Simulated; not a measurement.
**CH4Se: atomisation energy from a Python script**

The task is an atomisation energy, for CH4Se. SMILES: C[SeH].

Computed with an electronic-structure code, driven from Python. Level of theory: CCSD(T)/def2-TZVP.

## 1. The system

Bond lengths: C1–Se2 1.957 Å, C1–H3 1.086 Å, C1–H4 1.087 Å, C1–H5 1.086 Å, Se2–H6 1.446 Å. Angles: C1–Se2–H6 95.3°, Se2–C1–H3 109.6°, Se2–C1–H4 106.6°, Se2–C1–H5 109.6°, H3–C1–H4 110.0°, H3–C1–H5 111.0°, H4–C1–H5 109.9°.

No structure file is read: the coordinates are typed or built in the script.

## 2. Script

Input file ch4se.py:

```python
# -*- coding: utf-8 -*-
from collections import Counter

import dft as az


def energy_of(molecule, charge=0, unpaired=0):
    calc = molecule.calculation().basis(gaussian="def2-TZVP").correlation("ccsd_t", electrons="valence")
    if charge:
        calc = calc.charge(charge)
    if unpaired:
        calc = calc.spin("collinear", total=unpaired)
    return calc.run().report["free_energy_ev"]

GEOMETRY = """
C    -0.13377   -0.35969   -0.39732
Se    0.85187    0.26803    1.17260
H    -1.19457   -0.40581   -0.16723
H     0.24127   -1.35473   -0.62238
H     0.05474    0.30572   -1.23506
H     0.18047    1.54648    1.24940
"""


def main():
    mol = az.Crystal.molecule()
    for line in GEOMETRY.strip().splitlines():
        symbol, *xyz = line.split()
        mol = mol.atom(symbol, [float(v) for v in xyz])

    unpaired = {"C": 2, "Se": 2, "H": 1}
    counts = Counter(site.symbol for site in mol.cartesian_sites)
    atom_energy = {s: energy_of(az.Crystal.molecule().atom(s, (0, 0, 0)), 0, unpaired[s]) for s in counts}
    whole = energy_of(mol, 0, 0)
    for s, e in atom_energy.items():
        print(f"{s:2s} x{counts[s]}  {e:14.5f} eV")
    print(f"CH4Se: {whole:.5f} eV")
    split = sum(counts[s] * e for s, e in atom_energy.items()) - whole
    print(f"atomisation energy (no zero-point term): {23.060548 * split:.1f} kcal/mol, {split / sum(counts.values()):.3f} eV an atom")


if __name__ == "__main__":
    main()
```

## 3. Running it

Started as:

```sh
> python ch4se.py
```

The program printed:

```text
C  x1     -1028.07419 eV
Se x1    -65308.90907 eV
H  x4       -13.60052 eV
CH4Se: -66410.45440 eV
atomisation energy (no zero-point term): 439.7 kcal/mol, 3.178 eV an atom
```

It took 20 s on 1 thread of Arm Neoverse N1, shared host; peak memory 0.43 GiB.

## 4. The engine's runs

From the records of these 4 runs:

| run | system | unpaired or total moment | energy (eV) | <S²> | iterations in all | CPU time (s) |
| --- | --- | --- | --- | --- | --- | --- |
| 1 | C | 2 | -1028.0742 | 2.01 | 68 | 0.42 |
| 2 | Se | 2 | -65308.9091 | 2.01 | 89 | 2.5 |
| 3 | H | 1 | -13.6005 | 0.75 | 13 | 0.1 |
| 4 | CH4Se | not set | -66410.4544 | 0.00 | 21 | 16 |

Totals carry meaning only in balanced differences at one level of theory.

## 5. Summary of results

| quantity | value |
| --- | --- |
| atomisation energy, no zero point | 439.7 kcal/mol |
| runs compared | 4 |

**Reading.** Zero-point motion and spin-orbit terms of the atoms are left out, and both would lower it. 439.7 kcal/mol from the electronic energies, without the zero-point term. What to keep in mind:
- The geometry is a force-field or estimated start, not a minimum of this method, and the basis set is short of its limit. All parts are taken at fixed geometry, without zero-point energy.
- The spin-orbit lowering of heavy atoms is left out.
